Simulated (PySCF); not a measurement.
# C2EuN2 (Eu(CN)2): the cost of one run

Program: PySCF 2.14.0. Level of theory: PBE0, Eu lcecp-0-SVP with ECP53, C def2-SVP, N def2-SVP; scalar-relativistic core potentials, no spin–orbit coupling. These are calculated values, not measurements.

1 further run of the same task is left out (for a known fault of the program).

## Step 1: The starting structure

5 atoms, charge 0, spin multiplicity 1.

Bond lengths: Eu1–C2 2.627 Å, Eu1–C4 2.627 Å, C2–N3 1.170 Å, C4–N5 1.170 Å. Angles: C2–Eu1–C4 131.8°, Eu1–C2–N3 180.0°, Eu1–C4–N5 180.0°.

Coordinates:

```
atom     x (Å)    y (Å)    z (Å)
 Eu1   0.00000  0.00000  0.00000
  C2   2.39760  0.00000  1.07300
  N3   3.46550  0.00000  1.55090
  C4  -2.39760  0.00000  1.07300
  N5  -3.46550  0.00000  1.55090
```

Formal oxidation states: Eu +2. Each metal's 7 4f electrons lie in its core potential, so multiplicities, spins and levels count the valence alone.

## Step 2: SCF at the start, singlet

File run.py (the lines that set the calculation):

```python
mol = gto.M(atom='''
Eu     0.00000     0.00000     0.00000
C      2.39760     0.00000     1.07300
N      3.46550     0.00000     1.55090
C     -2.39760     0.00000     1.07300
N     -3.46550     0.00000     1.55090''',
    basis={'Eu': 'lcecp-0-SVP', 'C': 'def2-SVP', 'N': 'def2-SVP'},
    ecp={'Eu': 'lcecp-0-SVP'},
    charge=0, spin=0)
mf = dft.RKS(mol, xc='PBE0')
mf.grids.atom_grid = (50, 194)  # f atoms: unpruned, at least (60, 302)
mf = mf.density_fit()  # fitting sets: Eu AutoAux, C def2-universal-JKFIT, N def2-universal-JKFIT
mf.conv_tol = 1e-08; mf.max_cycle = 55
mf.kernel(dm0)  # dm0: free metal ions and neutral atoms
```

Started as:

```
OMP_NUM_THREADS=2 python run.py
```

**Question.** How long does this run take on 2 threads of Arm Neoverse V1, shared host, and how much memory does it need?

About 2.2 s, with a peak of 0.43 GiB.
